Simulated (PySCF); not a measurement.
**C2H2BF2O+: NMR shifts, electronic excitations and K edges in gas and solvents**

Aim: compute the NMR shifts, electronic excitations and K edges of C2H2BF2O+ (`[O+]#CCB(F)F`), and see what a dielectric continuum does where one was used.

The runs use PySCF 2.14.0, with density-fitted response routines of our own; the level of theory stands in each step. All values are computed, except where a source is named. Atoms count from 0, in the outputs and in this text.

## 1. The starting structure

8 atoms, charge 1, multiplicity 1; geometry from: GFN2-xTB. The atoms were then displaced at random by about 0.01 Å, so the start is not that level's minimum.

Bonds of the start (Å): O0–C1 1.15, C1–C2 1.38, C2–B3 1.62, B3–F4 1.30, B3–F5 1.31, C2–H6 1.11, C2–H7 1.10.

## 2. Optimising the geometry at PBE0-D3(BJ)/def2-SVP

The job: settings as JSON, then the geometry in Å.

```
{"job": {"xc": "PBE0", "basis": "def2-SVP", "d3": "d3bj", "grid": 1, "shake": 0.01, "kind": "geom"}, "charge": 1, "multiplicity": 1}
O      2.291900    -0.974850    -0.420340
C      1.396830    -0.293560    -0.193100
C      0.285330     0.481800     0.081360
B     -1.126060    -0.305910     0.015000
F     -1.231830    -1.554510    -0.325180
F     -2.212030     0.376810     0.304300
H      0.395230     0.913420     1.100940
H      0.255760     1.337670    -0.615450
```

Run with:

```
$ OMP_NUM_THREADS=1 python probes_run.py task.json out
```

The driver reads the jobs from task.json and runs them one after another.

Log:

```text
step   0  E = -376.30744541  max force = 0.069525
step   1  E = -376.31098512  max force = 0.010992
step   2  E = -376.31164957  max force = 0.003242
step   3  E = -376.31198066  max force = 0.002983
step   4  E = -376.31204150  max force = 0.001607
step   5  E = -376.31203689  max force = 0.003050
step   6  E = -376.31204997  max force = 0.003070
step   7  E = -376.31206787  max force = 0.001834
step   8  E = -376.31208629  max force = 0.000872
step   9  E = -376.31210355  max force = 0.000728
step  10  E = -376.31210963  max force = 0.000325
optimisation converged
```

It took 43 s on 1 thread of Arm Neoverse N1, shared host; peak memory 0.38 GiB.

Step by step:

```tsv
step	energy from step 0 (eV)	largest force component (eV/Å)
0	0.0000	3.5751
1	-0.0963	0.5652
2	-0.1144	0.1667
3	-0.1234	0.1534
4	-0.1251	0.0826
5	-0.1249	0.1568
6	-0.1253	0.1579
7	-0.1258	0.0943
8	-0.1263	0.0448
9	-0.1268	0.0374
10	-0.1269	0.0167
```

Distances of close pairs at the start and the end, largest changes first:

```tsv
bond	before (Å)	after (Å)	change (Å)
O0–C1	1.148	1.118	-0.030
B3–F5	1.315	1.288	-0.027
C1–C2	1.383	1.409	+0.026
C2–B3	1.618	1.631	+0.014
C2–H7	1.104	1.110	+0.006
B3–F4	1.298	1.295	-0.003
C2–H6	1.113	1.110	-0.003
```

The end geometry stands in the next job.

```tsv
at the end point	value
point group (found at 0.08 Å tolerance)	Cs
rotational constants (GHz, main isotopes)	8.617, 2.095, 1.704
```

## 3. Shielding tensors: PBE0/pcSseg-1 in benzene

The job: settings as JSON, then the geometry in Å.

```
{"job": {"kind": "nmr", "xc": "PBE0", "basis": "pcSseg-1", "solvent": "benzene", "pop": true}, "charge": 1, "multiplicity": 1}
O      2.296538    -0.929141    -0.276380
C      1.401167    -0.288032    -0.086276
C      0.250647     0.491108     0.145720
B     -1.142519    -0.319320    -0.106646
F     -1.102901    -1.548439    -0.512639
F     -2.225160     0.340814     0.118789
H      0.286694     0.860800     1.191281
H      0.290542     1.373111    -0.526343
```

With the program's defaults for keys left out, this is: GIAO PBE0/pcSseg-1 NMR shielding, non-relativistic, IEF-PCM benzene.

Log:

```text
coarse grid: 7760 points
cycle   1  E = -376.4142213314  dE =  1.248e+00  |g| = 8.702e-01  |ddm| = 2.550e+00
cycle   2  E = -375.9768536112  dE =  4.374e-01  |g| = 1.826e+00  |ddm| = 1.330e+00
cycle   3  E = -376.5499752718  dE = -5.731e-01  |g| = 2.579e-01  |ddm| = 8.885e-01
cycle   4  E = -376.5608191218  dE = -1.084e-02  |g| = 5.773e-02  |ddm| = 1.469e-01
cycle   5  E = -376.5612970849  dE = -4.780e-04  |g| = 1.575e-02  |ddm| = 2.993e-02
cycle   6  E = -376.5613438517  dE = -4.677e-05  |g| = 3.561e-03  |ddm| = 1.116e-02
cycle   7  E = -376.5613463400  dE = -2.488e-06  |g| = 7.355e-04  |ddm| = 2.223e-03
final grid: 78784 points
cycle   8  E = -376.6177427493  dE = -3.808e-05  |g| = 1.289e-02  |ddm| = 1.854e-02
cycle   9  E = -376.6176291562  dE =  1.136e-04  |g| = 2.823e-02  |ddm| = 1.842e-02
cycle  10  E = -376.6177730932  dE = -1.439e-04  |g| = 1.246e-03  |ddm| = 1.281e-02
cycle  11  E = -376.6177734080  dE = -3.148e-07  |g| = 1.954e-04  |ddm| = 8.565e-04
cycle  12  E = -376.6177734166  dE = -8.559e-09  |g| = 4.204e-05  |ddm| = 1.610e-04
cycle  13  E = -376.6177734170  dE = -4.327e-10  |g| = 9.828e-06  |ddm| = 3.941e-05
converged SCF energy = -376.6177734170

GIAO shielding tensors (ppm)
atom      isotropic    diamagn.    paramagn.     s11        s22        s33       span
  0 O      -23.055     396.615    -419.670   -219.752   -205.428    356.016    575.769
  1 C       23.154     263.760    -240.605   -104.245   -100.535    274.244    378.489
  2 C      183.095     259.237     -76.142    161.545    175.847    211.894     50.349
  3 B       79.989     192.848    -112.859     70.938     82.713     86.317     15.379
  4 F      226.663     467.122    -240.459     49.020    284.460    346.510    297.490
  5 F      222.144     464.444    -242.300     43.199    276.880    346.352    303.153
  6 H       27.033      26.603       0.431     22.261     24.862     33.977     11.717
  7 H       27.043      26.579       0.464     22.308     24.849     33.972     11.664
```

Run time: 11 s. Hardware: 1 thread of Arm Neoverse N1, shared host; peak memory 0.52 GiB.

Shifts follow as δ = σ(reference) − σ, with reference shieldings (ppm) from runs at the same level and on the same kind of geometry: ¹H TMS 31.25, ¹³C TMS 184.9, ¹⁹F CFCl3 178.7, ¹⁷O H2O 338.8, ¹¹B BF3·OEt2 101.0. The references are single molecules in the same continuum, so shifts against H2O, NH3, PH3, H3PO4 or CFCl3 are not on the usual liquid scales and can be off by tens of ppm. Atoms listed in one row are averaged.

```tsv
atoms	environment	σ (ppm)	δ (ppm)
C1	acylium carbon	23.2	161.7
C2	sp3 CH2 bonded to B	183.1	1.8
H6, H7	hydrogen on an sp3 CH2 bonded to B	27.04	4.22
O0	oxygen bonded to C	-23.1	361.8
B3	boron bonded to C, 2 F	80.0	21.0
F4, F5	fluorine bonded to B	224.4	-45.7
```

Charges from the same density, by scheme (e):

```tsv
atoms	Mulliken	IAO	Hirshfeld	ESP fit
O0	-0.04	-0.03	0.07	-0.08
C1	0.54	0.67	0.44	0.75
C2	-0.51	-0.51	-0.05	-0.63
B3	0.85	0.83	0.41	0.88
F4, F5	-0.22	-0.27	-0.08	-0.26
```

Mayer bond orders: O0–C1 2.48, C1–C2 1.16, C2–B3 0.79, B3–F4 1.19, B3–F5 1.20.

## 4. Shielding tensors: PBE0/pcSseg-1 in dichloromethane

Same as in step 3 but for these lines:

```diff
@@ -1,2 +1,2 @@
-{"job": {"kind": "nmr", "xc": "PBE0", "basis": "pcSseg-1", "solvent": "benzene", "pop": true}, "charge": 1, "multiplicity": 1}
+{"job": {"kind": "nmr", "xc": "PBE0", "basis": "pcSseg-1", "solvent": "dichloromethane", "pop": false}, "charge": 1, "multiplicity": 1}
 O      2.296538    -0.929141    -0.276380
```

With the program's defaults for keys left out, this is: GIAO PBE0/pcSseg-1 NMR shielding, non-relativistic, IEF-PCM dichloromethane.

Log:

```text
coarse grid: 7760 points
cycle   1  E = -376.4593713338  dE =  1.203e+00  |g| = 8.516e-01  |ddm| = 2.550e+00
cycle   2  E = -376.0801269747  dE =  3.792e-01  |g| = 1.725e+00  |ddm| = 1.238e+00
cycle   3  E = -376.5885254362  dE = -5.084e-01  |g| = 2.421e-01  |ddm| = 8.282e-01
cycle   4  E = -376.5980062214  dE = -9.481e-03  |g| = 5.114e-02  |ddm| = 1.330e-01
cycle   5  E = -376.5983752817  dE = -3.691e-04  |g| = 1.444e-02  |ddm| = 2.688e-02
cycle   6  E = -376.5984146765  dE = -3.939e-05  |g| = 3.136e-03  |ddm| = 1.006e-02
cycle   7  E = -376.5984166733  dE = -1.997e-06  |g| = 6.348e-04  |ddm| = 2.013e-03
final grid: 78784 points
cycle   8  E = -376.6548174584  dE = -3.941e-05  |g| = 1.260e-02  |ddm| = 1.843e-02
cycle   9  E = -376.6547173156  dE =  1.001e-04  |g| = 2.680e-02  |ddm| = 1.761e-02
cycle  10  E = -376.6548464507  dE = -1.291e-04  |g| = 1.201e-03  |ddm| = 1.208e-02
cycle  11  E = -376.6548467475  dE = -2.967e-07  |g| = 1.911e-04  |ddm| = 8.267e-04
cycle  12  E = -376.6548467555  dE = -8.052e-09  |g| = 4.482e-05  |ddm| = 1.490e-04
cycle  13  E = -376.6548467559  dE = -3.818e-10  |g| = 1.896e-05  |ddm| = 3.791e-05
converged SCF energy = -376.6548467559

GIAO shielding tensors (ppm)
atom      isotropic    diamagn.    paramagn.     s11        s22        s33       span
  0 O      -16.233     397.094    -413.327   -208.605   -197.843    357.750    566.355
  1 C       22.433     263.552    -241.118   -105.174   -101.563    274.037    379.210
  2 C      182.586     259.287     -76.701    161.499    174.886    211.374     49.875
  3 B       79.580     192.869    -113.288     72.945     82.802     82.994     10.049
  4 F      232.421     467.518    -235.097     57.059    290.624    349.580    292.521
  5 F      229.955     464.965    -235.010     54.768    284.856    350.243    295.475
  6 H       26.834      26.339       0.495     22.024     24.633     33.844     11.820
  7 H       26.837      26.305       0.532     22.065     24.610     33.838     11.773
```

It took 8.8 s on 1 thread of Arm Neoverse N1, shared host; peak memory 0.53 GiB.

Key values: δ C1 162.9, C2 2.7, O0 358.3, B3 21.7, H6 4.41 ppm (means over like atoms).

## 5. TDDFT and polarisability: PBE0/def2-SVPD

Same as in step 4 but for these lines:

```diff
@@ -1,2 +1,2 @@
-{"job": {"kind": "nmr", "xc": "PBE0", "basis": "pcSseg-1", "solvent": "dichloromethane", "pop": false}, "charge": 1, "multiplicity": 1}
+{"job": {"kind": "uv", "xc": "PBE0", "basis": "def2-SVPD", "dynamic": true, "nstates": 6, "ntriplets": 0}, "charge": 1, "multiplicity": 1}
 O      2.296538    -0.929141    -0.276380
```

Method: TDDFT PBE0/def2-SVPD, vertical, gas phase, core orbitals frozen in the response.

Log:

```text
coarse grid: 7760 points
cycle   1  E = -376.1121426508  dE =  1.287e+00  |g| = 8.541e-01  |ddm| = 3.953e+00
cycle   2  E = -375.6224642011  dE =  4.897e-01  |g| = 1.872e+00  |ddm| = 2.133e+00
cycle   3  E = -376.2532185960  dE = -6.308e-01  |g| = 2.570e-01  |ddm| = 1.401e+00
cycle   4  E = -376.2650456475  dE = -1.183e-02  |g| = 6.556e-02  |ddm| = 2.558e-01
cycle   5  E = -376.2657214510  dE = -6.758e-04  |g| = 1.704e-02  |ddm| = 6.131e-02
cycle   6  E = -376.2657776256  dE = -5.617e-05  |g| = 4.460e-03  |ddm| = 2.445e-02
cycle   7  E = -376.2657817677  dE = -4.142e-06  |g| = 8.099e-04  |ddm| = 5.609e-03
final grid: 78784 points
cycle   8  E = -376.3229608806  dE = -2.810e-05  |g| = 1.224e-02  |ddm| = 5.452e-02
cycle   9  E = -376.3228443752  dE =  1.165e-04  |g| = 2.772e-02  |ddm| = 2.795e-02
cycle  10  E = -376.3229896718  dE = -1.453e-04  |g| = 1.217e-03  |ddm| = 1.927e-02
cycle  11  E = -376.3229899986  dE = -3.268e-07  |g| = 1.839e-04  |ddm| = 1.497e-03
cycle  12  E = -376.3229900049  dE = -6.276e-09  |g| = 9.020e-05  |ddm| = 2.927e-04
cycle  13  E = -376.3229900062  dE = -1.298e-09  |g| = 2.393e-05  |ddm| = 8.955e-05
cycle  14  E = -376.3229900063  dE = -1.046e-10  |g| = 6.654e-06  |ddm| = 3.090e-05
converged SCF energy = -376.3229900063

Static polarisability (au): isotropic 33.956, principal 25.066 30.649 46.152

Singlet excitations
state   eV       nm        f      main configurations
  1   7.1397    173.7   0.00044   H->L 0.97
  2   7.7909    159.1   0.08679   H->L+1 0.86, H-3->L 0.09
  3   8.5469    145.1   0.00007   H-1->L 0.99
  4   8.6284    143.7   0.01276   H-1->L+1 0.96
  5   8.7805    141.2   0.00228   H-3->L+1 0.71, H-2->L+1 0.15
  6   8.9294    138.8   0.00652   H-2->L 0.97
```

It took 19 s on 1 thread of Arm Neoverse N1, shared host; peak memory 0.6 GiB.

The orbitals next to the gap, with their largest atomic shares:

```tsv
orbital	eV	atoms
HOMO−3	-18.91	C2 30 %, F4 16 %, O0 14 %
HOMO−2	-18.27	F5 52 %, F4 40 %, B3 7 %
HOMO−1	-17.93	F5 50 %, F4 42 %
HOMO	-17.07	C2 26 %, F4 23 %, F5 21 %
LUMO	-8.28	C1 44 %, O0 34 %, C2 12 %
LUMO+1	-8.12	C1 44 %, O0 33 %, C2 11 %
LUMO+2	-5.74	B3 41 %, C2 17 %, F4 17 %
```

With each of the 6 states as a Gaussian band of 0.4 eV half-width at 1/e, the curve within the window shown has maxima at 159 nm (ε 3,500), 142 nm (ε 800) L/(mol cm). Beyond the last state computed it falls off for lack of states. The curve at chosen wavelengths:

(nm, ε (L/mol/cm)): (134, 231), (136, 407), (138, 596), (141, 783), (143, 798), (145, 765), (147, 790), (149, 998), (152, 1778), (154, 2495), (156, 3137), (158, 3491), (160, 3446), (163, 2741), (165, 2071), (167, 1426), (169, 903), (171, 531), (174, 215), (176, 112), (178, 58), (180, 30), (182, 16), (185, 7), (187, 4), (189, 2)

Further results of this job:

```tsv
property	computed
polarisability (Å³)	5.03
HOMO–LUMO gap (eV)	8.80
−ε(HOMO) (eV)	17.07
C6 with itself (au)	594
```

[end of part 1 of 2]
